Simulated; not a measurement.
# Rb4Cu: a trial structure relaxed

Aim: relax a trial structure of Rb4Cu and see where it ends.

Computed with an electronic-structure code (DFT PBE, scalar-relativistic, plane waves, PAW, unless a step's input says otherwise).

1 further run of the same task is left out (it didn't finish).

## Step 1: The structure to begin with

The structure is cubic, space group Im-3m (No. 229). The conventional cell has a = 7.065 Å, b = 7.065 Å, c = 7.065 Å, α = 90.00°, β = 90.00°, γ = 90.00°. Rb (site symmetry -3m) is surrounded by 2 Cu at 3.06 Å. Around Cu (site symmetry m-3m) lie 8 Rb at 3.06 Å.

As a file:

```cif
data_structure
_symmetry_space_group_name_H-M 'P 1'
_symmetry_Int_Tables_number 1
_cell_length_a 6.1186
_cell_length_b 6.1186
_cell_length_c 6.1186
_cell_angle_alpha 109.471
_cell_angle_beta 109.471
_cell_angle_gamma 109.471
_cell_volume 176.33
loop_
_atom_site_label
_atom_site_type_symbol
_atom_site_fract_x
_atom_site_fract_y
_atom_site_fract_z
_atom_site_occupancy
Rb1 Rb 0.50000 0.50000 0.50000 1
Rb2 Rb 0.50000 0.00000 0.00000 1
Rb3 Rb 0.00000 0.00000 0.50000 1
Rb4 Rb 0.00000 0.50000 0.00000 1
Cu1 Cu 0.00000 0.00000 0.00000 1
```

The cell is invented: species swapped into a database cell of Hg4Pt (Im-3m, No. 229), with Rb on the Hg sites and Cu on the Pt sites. The dimensions are guesses.

## Step 2: The guess as it stands, on a coarse mesh

Contents of input.yaml:

```yaml
crystal:
  lattice:
    - [-3.53257106, 3.53257106, 3.53257106]
    - [3.53257106, -3.53257106, 3.53257106]
    - [3.53257106, 3.53257106, -3.53257106]
  atoms:
    - { symbol: Rb, position: [0.5, 0.5, 0.5] }
    - { symbol: Rb, position: [0.5, 0.0, 0.0] }
    - { symbol: Rb, position: [0.0, 0.0, 0.5] }
    - { symbol: Rb, position: [0.0, 0.5, 0.0] }
    - { symbol: Cu, position: [0.0, 0.0, 0.0] }
basis:
  ecutwfc: 420
kpoints:
  mp_grid: { grid: [4, 4, 4] }
hamiltonian:
  xc: pbe
scf:
  occupations: { method: gaussian, width: 0.1 }
  lower_state_search: "off"
output:
  forces: true
  stress: true
  eigenvalues: true
```

On the command line:

```bash
$ dft run input.yaml --threads 1 --pin off --max-ram 2048MiB --backend cpu --events-out ev --progress --plain --runs-dir out
```

Standard output, shortened:

```text
[...]
SCF converged after 9 iterations
Free energy (F): -19690.624605 eV
[...]
E sigma→0 (E₀):  -19690.604255 eV
Entropy (-TS):   -0.040700 eV (-8.140 meV/atom)
Fermi energy:    7.477697 eV
[...]
--- Forces (eV/Å), atoms counted from 1 ---
  atom   1  Rb    -0.00000000     0.00000000     0.00000000
  atom   2  Rb    -0.00000000     0.00000000     0.00000000
  atom   3  Rb    -0.00000000     0.00000000    -0.00000000
  atom   4  Rb    -0.00000000     0.00000000    -0.00000000
  atom   5  Cu    -0.00000000     0.00000000     0.00000000
[...]
--- Stress (GPa, compression-positive) ---
        8.888459       0.000000       0.000000
       -0.000000       8.888459      -0.000000
        0.000000      -0.000000       8.888459
  P = ⅓ Tr σ = 8.8885 GPa (88.885 kbar)
--- Band table (eV; the first three rows and the last of 8) ---
[...]
```

Run time: 3 s. Hardware: 1 thread of Arm Neoverse V1, shared host; peak memory 0.4 GiB.

Read-out: pressure 8.9 GPa, largest force 0.00 eV/Å, gap on this mesh none (metal). A guess like this is first relaxed loosely on the coarse mesh.

## Step 3: A loose first relaxation

Edit input.yaml of step 2 so:

```diff
@@ -24 +24,6 @@
   eigenvalues: true
+relax:
+  adjacent_minimum: "off"
+  f_tol: 0.04
+  max_steps: 70
+  cell: { stress_tol: 0.4 }
```

On the command line:

```bash
$ dft run input.yaml --threads 1 --pin off --max-ram 2048MiB --backend cpu --events-out ev --progress --plain --runs-dir out
```

Standard output:

```text
Warning: RAYON_NUM_THREADS=1 ignored (pool sized by the plan → 1); use --threads N
Engine: dft, aarch64-unknown-linux-gnu
Pseudopotentials: kind: paw
Pseudopotential: Rb, paw, valence charge 9, recommended cutoff 420 eV (normal), Rb.paw
Pseudopotential: Cu, paw, valence charge 19, recommended cutoff 420 eV (normal), Cu.paw
Functional definition: PBE
  parameter kappa = 0.804
  parameter beta = 0.06672455060314922
  exchange = pbe_x(kappa = kappa, mu = beta*pi^2/3)
  correlation = pbe_c(beta = beta)
Crystal: 5 atoms, lattice volume = 176.333 Å³
Basis set: ecut = 420 eV, 3463 PW (Γ), exchange–correlation on 90×90×90 points (8 copies of the dense FFT grid, shifted against one another)
Bands: 33, of which v1, the nominal top of the filled ones, is band 28 counted from 1 (27 counted from 0)
Symmetry: 48 space group operations
Space group: Im-3m (ITA 229), of the structure as read, at distance tolerance 5.6e-5 Å
k-points: 8 of 64
Non-local potential: Rb, projectors of the file, l = 0: 3, l = 1: 2, l = 2: 2
Non-local potential: Cu, projectors of the file, l = 0: 3, l = 1: 2, l = 2: 3, l = 3: 1
PAW form: soft (Blöchl's): semilocal exchange-correlation on the pseudo side does not see the compensation charge
PAW one-centre angular grid: Rb, 110 points (default); XC on 64 Gauss nodes
PAW one-centre angular grid: Cu, 590 points (default); XC on 64 Gauss nodes
Initial density: superposition of atomic densities (neutral atoms: chi_scale 0, normalization atom), corrected by the library's trained network
Initial wavefunctions: pseudopotential atomic-orbital guess
Functional: x = pbe(κ = 0.804, μ = 0.2195149727645171), c = pbe(β = 0.06672455060314922)
SCF iter   1: F=—  HF=-19690.636656 eV  |F-HF|=—  |Δ(HF+E_count)|=         —  Δρ=3.98e-3  dr2=6.84e-2  ethr=1.77e-3  ⟨swp⟩=7.6  Hψ=1169  notcnv=0
preconditioner: auto → Kerker (q_TF=auto, 2.247 Å⁻¹)  [metal: Δε(μ)=0.060 eV  Ē_g=10.259 eV  σ=0.100 eV  W_gap=0.33  n_scr=42 (ndim 8)  ℏωp=17.5 eV  f_vac=0.000  D(μ)=8.47/eV (n_scr^D=78)]
SCF iter   2: F=—  HF=-19690.632702 eV  |F-HF|=—  |Δ(HF+E_count)|=   3.95e-3  Δρ=3.33e-3  dr2=2.71e-2  ethr=1.24e-4  ⟨swp⟩=2.0  Hψ=397  notcnv=0
SCF iter   3: F=—  HF=-19690.630148 eV  |F-HF|=—  |Δ(HF+E_count)|=   2.55e-3  Δρ=3.02e-3  dr2=2.85e-2  ethr=4.93e-5  ⟨swp⟩=2.0  Hψ=474  notcnv=0
SCF iter   4: F=—  HF=-19690.625118 eV  |F-HF|=—  |Δ(HF+E_count)|=   5.03e-3  Δρ=1.00e-3  dr2=3.35e-3  ethr=4.93e-5  ⟨swp⟩=2.0  Hψ=319  notcnv=0
SCF iter   5: F=—  HF=-19690.624452 eV  |F-HF|=—  |Δ(HF+E_count)|=   6.67e-4  Δρ=6.55e-4  dr2=4.17e-4  ethr=6.09e-6  ⟨swp⟩=2.1  Hψ=408  notcnv=0
SCF iter   6: F=—  HF=-19690.624475 eV  |F-HF|=—  |Δ(HF+E_count)|=   2.34e-5  Δρ=1.55e-4  dr2=2.98e-5  ethr=7.58e-7  ⟨swp⟩=2.0  Hψ=310  notcnv=0
SCF iter   7: F=—  HF=-19690.624604 eV  |F-HF|=—  |Δ(HF+E_count)|=   1.29e-4  Δρ=3.86e-5  dr2=2.79e-6  ethr=5.42e-8  ⟨swp⟩=2.5  Hψ=441  notcnv=0
SCF iter   8: F=—  HF=-19690.624605 eV  |F-HF|=—  |Δ(HF+E_count)|=   3.11e-7  Δρ=1.96e-5  dr2=5.95e-7  ethr=5.07e-9  ⟨swp⟩=1.0  Hψ=264  notcnv=0
SCF iter   9: F=-19690.624605 eV  HF=-19690.624605 eV  |F-HF|=2.19e-9  |Δ(HF+E_count)|=   4.93e-8  Δρ=1.86e-6  dr2=5.80e-9  ethr=1.82e-10  ⟨swp⟩=4.4  Hψ=1193  notcnv=0
SCF 1 converged in 9 iterations: F = -19690.624605 eV  dr2 = 5.80e-9
relax step   1: F+E_penalty+E_count = -19690.62460453 eV  Δ(F+E_penalty+E_count) = +0.000e0 eV  max|allowed force component| = 4.681e-30 eV/Å  Δτ_max = 0.0000 Å  P = +8.888 GPa  Ω = 176.333 Å³  (9 SCF iters, dr2 threshold 1.00e-7 eV, accepted)
Crystal: 5 atoms, lattice volume = 203.399 Å³
Basis set: ecut = 420 eV, 3997 PW (Γ), exchange–correlation on 90×90×90 points (8 copies of the dense FFT grid, shifted against one another)
Initial density: handed on by an earlier stage of this run
Initial wavefunctions: those handed on with the density
iter 1 solved again at ethr=1.44e-3 eV; its pass at ethr=3.10e-3 eV (dr2=7.89e-1 eV) is discarded
SCF iter   1: F=—  HF=-19691.980940 eV  |F-HF|=—  |Δ(HF+E_count)|=         —  Δρ=2.02e-2  dr2=8.02e-1  ethr=1.44e-3  ⟨swp⟩=1.0  Hψ=1438  notcnv=0
preconditioner: auto → Resta (q_TF=auto, 2.194 Å⁻¹)  ε∞=3.4  [insulator: Δε(μ)=0.176 eV  Ē_g=10.410 eV  σ=0.100 eV  W_gap=0.77  n_scr=42 (ndim 8)  ℏωp=16.3 eV  f_vac=0.000  D(μ)=4.16/eV (n_scr^D=18)  ε∞_Penn≈3.4]
SCF iter   2: F=—  HF=-19692.013261 eV  |F-HF|=—  |Δ(HF+E_count)|=   3.23e-2  Δρ=2.75e-2  dr2=8.82e-1  ethr=1.44e-3  ⟨swp⟩=3.1  Hψ=611  notcnv=0
SCF iter   3: F=—  HF=-19691.833399 eV  |F-HF|=—  |Δ(HF+E_count)|=   1.80e-1  Δρ=4.46e-3  dr2=1.42e-2  ethr=1.44e-3  ⟨swp⟩=2.0  Hψ=423  notcnv=0
SCF iter   4: F=—  HF=-19691.835541 eV  |F-HF|=—  |Δ(HF+E_count)|=   2.14e-3  Δρ=7.26e-3  dr2=8.86e-2  ethr=2.58e-5  ⟨swp⟩=2.1  Hψ=536  notcnv=0
SCF iter   5: F=—  HF=-19691.824054 eV  |F-HF|=—  |Δ(HF+E_count)|=   1.15e-2  Δρ=2.26e-3  dr2=7.20e-3  ethr=2.58e-5  ⟨swp⟩=2.0  Hψ=367  notcnv=0  defer=1
SCF iter   6: F=—  HF=-19691.823597 eV  |F-HF|=—  |Δ(HF+E_count)|=   4.57e-4  Δρ=7.86e-5  dr2=2.94e-5  ethr=1.31e-5  ⟨swp⟩=2.0  Hψ=335  notcnv=0  defer=1
SCF iter   7: F=—  HF=-19691.823719 eV  |F-HF|=—  |Δ(HF+E_count)|=   1.22e-4  Δρ=4.80e-5  dr2=4.85e-6  ethr=5.35e-8  ⟨swp⟩=2.1  Hψ=480  notcnv=0  defer=1
SCF iter   8: F=—  HF=-19691.823720 eV  |F-HF|=—  |Δ(HF+E_count)|=   1.20e-6  Δρ=1.99e-5  dr2=7.19e-7  ethr=8.82e-9  ⟨swp⟩=2.0  Hψ=275  notcnv=0  defer=1
SCF iter   9: F=-19691.823720 eV  HF=-19691.823720 eV  |F-HF|=5.01e-8  |Δ(HF+E_count)|=   8.83e-8  Δρ=5.01e-6  dr2=3.78e-8  ethr=9.09e-10  ⟨swp⟩=6.9  Hψ=1120  notcnv=0
SCF 2 converged in 9 iterations: F = -19691.823720 eV  dr2 = 3.78e-8
relax step   2: F+E_penalty+E_count = -19691.82372034 eV  Δ(F+E_penalty+E_count) = -1.199e0 eV  max|allowed force component| = 4.549e-30 eV/Å  Δτ_max = 0.0000 Å  P = +5.512 GPa  Ω = 203.399 Å³  energy of the carried Pulay correction = -1.018e-3 eV  (9 SCF iters, dr2 threshold 5.00e-7 eV, accepted)
Crystal: 5 atoms, lattice volume = 233.102 Å³
Basis set: ecut = 420 eV, 4537 PW (Γ), exchange–correlation on 90×90×90 points (8 copies of the dense FFT grid, shifted against one another)
iter 1 solved again at ethr=1.33e-3 eV; its pass at ethr=3.10e-3 eV (dr2=7.34e-1 eV) is discarded
SCF iter   1: F=—  HF=-19692.735851 eV  |F-HF|=—  |Δ(HF+E_count)|=         —  Δρ=1.83e-2  dr2=7.36e-1  ethr=1.33e-3  ⟨swp⟩=1.0  Hψ=1547  notcnv=0
preconditioner: auto → Resta (q_TF=auto, 2.145 Å⁻¹)  ε∞=3.2  [insulator: Δε(μ)=0.156 eV  Ē_g=10.249 eV  σ=0.100 eV  W_gap=0.71  n_scr=42 (ndim 8)  ℏωp=15.2 eV  f_vac=0.000  D(μ)=4.11/eV (n_scr^D=18)  ε∞_Penn≈3.2]
SCF iter   2: F=—  HF=-19692.761039 eV  |F-HF|=—  |Δ(HF+E_count)|=   2.52e-2  Δρ=2.43e-2  dr2=7.96e-1  ethr=1.33e-3  ⟨swp⟩=3.1  Hψ=614  notcnv=0
SCF iter   3: F=—  HF=-19692.599309 eV  |F-HF|=—  |Δ(HF+E_count)|=   1.62e-1  Δρ=3.08e-3  dr2=7.60e-3  ethr=1.33e-3  ⟨swp⟩=2.0  Hψ=419  notcnv=0  defer=2
SCF iter   4: F=—  HF=-19692.600123 eV  |F-HF|=—  |Δ(HF+E_count)|=   8.14e-4  Δρ=6.04e-3  dr2=6.87e-2  ethr=1.38e-5  ⟨swp⟩=3.0  Hψ=554  notcnv=0  defer=2
SCF iter   5: F=—  HF=-19692.590713 eV  |F-HF|=—  |Δ(HF+E_count)|=   9.41e-3  Δρ=3.79e-4  dr2=2.78e-4  ethr=1.38e-5  ⟨swp⟩=2.2  Hψ=495  notcnv=0  defer=2
SCF iter   6: F=—  HF=-19692.591046 eV  |F-HF|=—  |Δ(HF+E_count)|=   3.33e-4  Δρ=1.24e-4  dr2=3.18e-5  ethr=5.06e-7  ⟨swp⟩=2.0  Hψ=495  notcnv=0  defer=2
SCF iter   7: F=—  HF=-19692.591045 eV  |F-HF|=—  |Δ(HF+E_count)|=   7.07e-7  Δρ=5.65e-5  dr2=6.28e-6  ethr=5.79e-8  ⟨swp⟩=2.0  Hψ=312  notcnv=0  defer=2
SCF iter   8: F=-19692.591044 eV  HF=-19692.591045 eV  |F-HF|=1.25e-7  |Δ(HF+E_count)|=   4.17e-7  Δρ=9.01e-6  dr2=3.22e-7  ethr=9.09e-10  ⟨swp⟩=6.6  Hψ=1355  notcnv=0
SCF 3 converged in 8 iterations: F = -19692.591044 eV  dr2 = 3.22e-7
relax step   3: F+E_penalty+E_count = -19692.59104440 eV  Δ(F+E_penalty+E_count) = -7.673e-1 eV  max|allowed force component| = 7.767e-30 eV/Å  Δτ_max = 0.0000 Å  P = +2.945 GPa  Ω = 233.102 Å³  energy of the carried Pulay correction = -1.981e-3 eV  (8 SCF iters, dr2 threshold 5.00e-7 eV, accepted)
[... 13 lines left out ...]
relax step   4: F+E_penalty+E_count = -19692.97301036 eV  Δ(F+E_penalty+E_count) = -3.820e-1 eV  max|allowed force component| = 9.151e-30 eV/Å  Δτ_max = 0.0000 Å  P = +0.918 GPa  Ω = 265.446 Å³  energy of the carried Pulay correction = -2.886e-3 eV  (8 SCF iters, dr2 threshold 5.00e-7 eV, accepted)
[... 12 lines left out ...]
relax step   5: F+E_penalty+E_count = -19693.01798057 eV  Δ(F+E_penalty+E_count) = -4.497e-2 eV  max|allowed force component| = 9.761e-29 eV/Å  Δτ_max = 0.0000 Å  P = -0.099 GPa  Ω = 283.225 Å³  energy of the carried Pulay correction = -3.331e-3 eV  (7 SCF iters, dr2 threshold 5.00e-7 eV, accepted)
[... 14 lines left out ...]
relax step   6: F+E_penalty+E_count = -19693.19511305 eV  Δ(F+E_penalty+E_count) = -1.771e-1 eV  max|allowed force component| = 9.929e-29 eV/Å  Δτ_max = 0.0000 Å  P = +0.975 GPa  Ω = 283.225 Å³  stress off target by 9.75e-1 GPa  SCF on the basis re-selected at this cell (its energy is not comparable with the rows above)  (9 SCF iters)
[... 13 lines left out ...]
relax step   7: F+E_penalty+E_count = -19693.28073838 eV  Δ(F+E_penalty+E_count) = -8.563e-2 eV  max|allowed force component| = 4.326e-30 eV/Å  Δτ_max = 0.0000 Å  P = +0.541 GPa  Ω = 301.718 Å³  energy of the carried Pulay correction = -6.708e-4 eV  (7 SCF iters, dr2 threshold 5.00e-7 eV, accepted)
[... 14 lines left out ...]
relax step   8: F+E_penalty+E_count = -19693.32937333 eV  Δ(F+E_penalty+E_count) = -4.863e-2 eV  max|allowed force component| = 3.287e-29 eV/Å  Δτ_max = 0.0000 Å  P = +0.085 GPa  Ω = 328.469 Å³  energy of the carried Pulay correction = -2.176e-3 eV  (9 SCF iters, dr2 threshold 5.00e-7 eV, accepted)
Basis set: ecut = 420 eV, 6459 PW (Γ), exchange–correlation on 108×108×108 points (8 copies of the dense FFT grid, shifted against one another)
iter 1 solved again at ethr=8.72e-7 eV; its pass at ethr=3.10e-3 eV (dr2=4.80e-4 eV) is discarded
SCF iter   1: F=—  HF=-19693.292469 eV  |F-HF|=—  |Δ(HF+E_count)|=         —  Δρ=5.82e-4  dr2=6.04e-5  ethr=8.72e-7  ⟨swp⟩=3.8  Hψ=1839  notcnv=0
preconditioner: auto → Kerker (q_TF=auto, 2.026 Å⁻¹)  [metal: Δε(μ)=0.096 eV  Ē_g=2.854 eV  σ=0.100 eV  W_gap=0.47  n_scr=42 (ndim 8)  ℏωp=7.9 eV  f_vac=0.000  D(μ)=4.76/eV (n_scr^D=18)]
SCF iter   2: F=—  HF=-19693.322139 eV  |F-HF|=—  |Δ(HF+E_count)|=   2.97e-2  Δρ=3.64e-4  dr2=9.37e-5  ethr=1.10e-7  ⟨swp⟩=2.6  Hψ=495  notcnv=0
SCF iter   3: F=—  HF=-19693.326761 eV  |F-HF|=—  |Δ(HF+E_count)|=   4.62e-3  Δρ=2.01e-4  dr2=5.70e-6  ethr=1.10e-7  ⟨swp⟩=2.0  Hψ=479  notcnv=0
SCF iter   4: F=—  HF=-19693.330056 eV  |F-HF|=—  |Δ(HF+E_count)|=   3.29e-3  Δρ=7.09e-5  dr2=1.03e-6  ethr=1.04e-8  ⟨swp⟩=2.0  Hψ=488  notcnv=0
SCF iter   5: F=—  HF=-19693.330399 eV  |F-HF|=—  |Δ(HF+E_count)|=   3.43e-4  Δρ=2.50e-5  dr2=2.40e-7  ethr=1.87e-9  ⟨swp⟩=2.0  Hψ=326  notcnv=0
SCF iter   6: F=—  HF=-19693.330454 eV  |F-HF|=—  |Δ(HF+E_count)|=   5.50e-5  Δρ=4.61e-6  dr2=4.25e-8  ethr=4.37e-10  ⟨swp⟩=2.0  Hψ=336  notcnv=0
SCF iter   7: F=—  HF=-19693.330456 eV  |F-HF|=—  |Δ(HF+E_count)|=   1.37e-6  Δρ=1.49e-6  dr2=1.06e-8  ethr=7.74e-11  ⟨swp⟩=2.0  Hψ=326  notcnv=0
SCF iter   8: F=-19693.330456 eV  HF=-19693.330456 eV  |F-HF|=1.82e-11  |Δ(HF+E_count)|=   6.94e-9  Δρ=2.53e-7  dr2=3.40e-10  ethr=5.82e-12  ⟨swp⟩=5.8  Hψ=1042  notcnv=0
SCF 9 converged in 8 iterations: F = -19693.330456 eV  dr2 = 3.40e-10
relax step   9: F+E_penalty+E_count = -19693.33045553 eV  Δ(F+E_penalty+E_count) = -1.082e-3 eV  max|allowed force component| = 1.925e-29 eV/Å  Δτ_max = 0.0000 Å  P = +0.085 GPa  Ω = 328.469 Å³  stress off target by 8.51e-2 GPa  SCF on the basis re-selected at this cell (its energy is not comparable with the rows above)  (8 SCF iters)
basis re-selected at this cell: Δ(F+E_penalty+E_count) = -1.082e-3 eV, ΔP = -0.000 GPa vs the last step (what re-selecting the basis moved, of the pressure what is left beyond the Pulay correction that the steps carried, after the strain that the cell walked since its last selection, with what the two solves' SCF thresholds leave and, on support functions, any second-order correction that the steps lacked; it is no measure of the basis error at this ecutwfc). The dense FFT grid was sized anew with the basis: this SCF ran on 54×54×54 points, the steps before it on 48×48×48, so part of this shift can come from that change (see relax.cell in the input reference). This SCF's stress stands 8.51e-2 GPa from its target on what of the cell is left free (relax.cell.stress_tol is 4.00e-1 GPa) and its largest allowed force component is 1.92e-29 eV/Å (relax.f_tol is 4.00e-2 eV/Å): within both
SCF converged after 8 iterations
Free energy (F): -19693.330456 eV
Harris-Foulkes:  -19693.330456 eV  (|F-HF|=1.82e-11)
Internal energy: -19693.306846 eV  (E = F + TS)
E sigma→0 (E₀):  -19693.318651 eV
Entropy (-TS):   -0.023610 eV (-4.722 meV/atom)
Fermi energy:    2.895857 eV
--- Per-component energies (eV) ---
  E_band       = -1040.766052
  E_kinetic    = 1065.743403
  E_local      = -10145.833646  (includes V_loc(G=0)·N_el)
  E_nonlocal   = 1092.015764
  E_hartree    = 4108.207194
  E_xc         = -605.262149
  E_vxc        = -654.218208  (∫ρ·V_xc dr)
  E_paw        = -12143.044303  (= ΣΔE_a)
  E_vpaw       = -614.886855  (= ΣTr[D̂ρ^β])
  E_aug_tail   = 0.000289  (compensation charges beyond the density's cutoff)
  E_ewald      = -3065.133399
  E_smearing   = -0.023610  (= −TS)
  E_closure    = 0.000000  (closes the sum)
  Σ components = -19693.330456   (vs F -19693.330456, Δ=0.00e0)
--- Forces (eV/Å), atoms counted from 1 ---
  atom   1  Rb     0.00000000     0.00000000     0.00000000
  atom   2  Rb     0.00000000    -0.00000000    -0.00000000
  atom   3  Rb     0.00000000     0.00000000    -0.00000000
  atom   4  Rb     0.00000000    -0.00000000    -0.00000000
  atom   5  Cu     0.00000000    -0.00000000    -0.00000000
  max |Σ_I F_I| component: 1.14e-28 eV/Å
--- Stress (GPa, compression-positive) ---
        0.085064       0.000000       0.000000
        0.000000       0.085064       0.000000
        0.000000      -0.000000       0.085064
  P = ⅓ Tr σ = 0.0851 GPa (0.851 kbar)
--- Band table (eV; the first three rows and the last of 8) ---
  k-point 0: bands = ["-108.6762", "-66.0760", "-66.0760", "-66.0760", "-25.8777", "-25.8583", "-25.8583", "-25.8583", "-10.0875", "-10.0875", "-10.0875", "-10.0457", "-10.0457", "-10.0457", "-9.8729", "-9.8729", "-9.8729", "-9.8702", "-9.8702", "-9.7897", "0.0373", "1.0408", "1.0408", "1.0408", "1.0590", "1.0590", "2.2525", "3.7700", "3.7700", "4.6419", "4.6419", "4.6419", "5.0587"]
  k-point 1: bands = ["-108.6762", "-66.0760", "-66.0760", "-66.0760", "-25.8748", "-25.8611", "-25.8583", "-25.8583", "-10.0794", "-10.0785", "-10.0553", "-10.0345", "-10.0313", "-10.0145", "-9.9022", "-9.9017", "-9.8978", "-9.8863", "-9.8658", "-9.8110", "0.2717", "1.0431", "1.0519", "1.0612", "1.0644", "1.0660", "2.2519", "3.4281", "3.6805", "4.0090", "4.3422", "4.5666", "4.8387"]
  k-point 2: bands = ["-108.6762", "-66.0760", "-66.0760", "-66.0760", "-25.8679", "-25.8679", "-25.8583", "-25.8583", "-10.0742", "-10.0734", "-10.0050", "-9.9980", "-9.9811", "-9.9752", "-9.9468", "-9.9457", "-9.9407", "-9.9376", "-9.8456", "-9.8447", "0.5943", "1.0454", "1.0677", "1.0731", "1.0830", "1.0849", "2.0392", "3.0941", "3.6109", "3.6916", "4.2980", "4.6835", "4.9992"]
  k-point 7: bands = ["-108.6762", "-66.0760", "-66.0760", "-66.0760", "-25.8679", "-25.8679", "-25.8679", "-25.8489", "-10.1171", "-10.1171", "-10.0499", "-10.0416", "-10.0416", "-10.0416", "-9.8878", "-9.8878", "-9.8878", "-9.8289", "-9.8289", "-9.8289", "1.0627", "1.0757", "1.0757", "1.0863", "1.0863", "1.0863", "2.6659", "2.6659", "2.6659", "3.4597", "3.4597", "4.4913", "4.4913"]
--- Relaxed structure (7 steps of the walk, 7 accepted, 2 SCFs on fresh bases) ---
  F+E_penalty+E_count = -19693.33045553 eV   max|allowed force component| = 1.925e-29 eV/Å   (the final SCF, on the basis selected at the relaxed cell)
  cell:  # Å, volume = 328.4686 Å³
    - [-4.346549641779936, 4.346549641779936, 4.346549641779936]
    - [4.346549641779936, -4.346549641779936, 4.346549641779936]
    - [4.346549641779936, 4.346549641779936, -4.346549641779936]
  atoms:
    - { symbol: Rb, position: [0.49999999999999994, 0.49999999999999994, 0.49999999999999994] }
    - { symbol: Rb, position: [0.49999999999999994, 0.0, 0.0] }
    - { symbol: Rb, position: [0.0, 0.0, 0.49999999999999994] }
    - { symbol: Rb, position: [0.0, 0.49999999999999994, 0.0] }
    - { symbol: Cu, position: [-3.2654737058242524e-37, -9.129128653085034e-36, -9.71123483437528e-36] }
```

Run time: 36 s. Hardware: 1 thread of Arm Neoverse V1, shared host; peak memory 0.52 GiB.

The steps of the relaxation:

```
step  E - E(step 1) (eV/cell)  largest force component (eV/Å)  pressure (GPa)  volume (Å³)
   1                   0.0000                          0.0000            8.89       176.33
   2                  -1.1991                          0.0000            5.51       203.40
   3                  -1.9664                          0.0000            2.94       233.10
   4                  -2.3484                          0.0000            0.92       265.45
   5                  -2.3934                          0.0000           -0.10       283.23
   6                  -2.5705                          0.0000            0.97       283.23
   7                  -2.6561                          0.0000            0.54       301.72
   8                  -2.7048                          0.0000            0.09       328.47
   9                  -2.7059                          0.0000            0.09       328.47
```

Step 1 is the start. Steps 6, 9 each repeat the geometry before them on a plane-wave basis chosen anew, so the energy can jump there without any move.

Lengths and angles in the start's conventional setting:

|  | before | after | change |
| --- | --- | --- | --- |
| a (Å) | 7.065 | 8.693 | +23.0 % |
| b (Å) | 7.065 | 8.693 | +23.0 % |
| c (Å) | 7.065 | 8.693 | +23.0 % |
| volume (Å³/atom) | 35.27 | 65.69 | +86.3 % |
| shortest distance (Å) | 3.059 | 3.764 | +23.0 % |
| space group (0.01 Å) | Im-3m | Im-3m | same |

The run keeps the 48 symmetry operations of the start, so it could not have lowered the symmetry.

(Continued in part 2 of 2.)
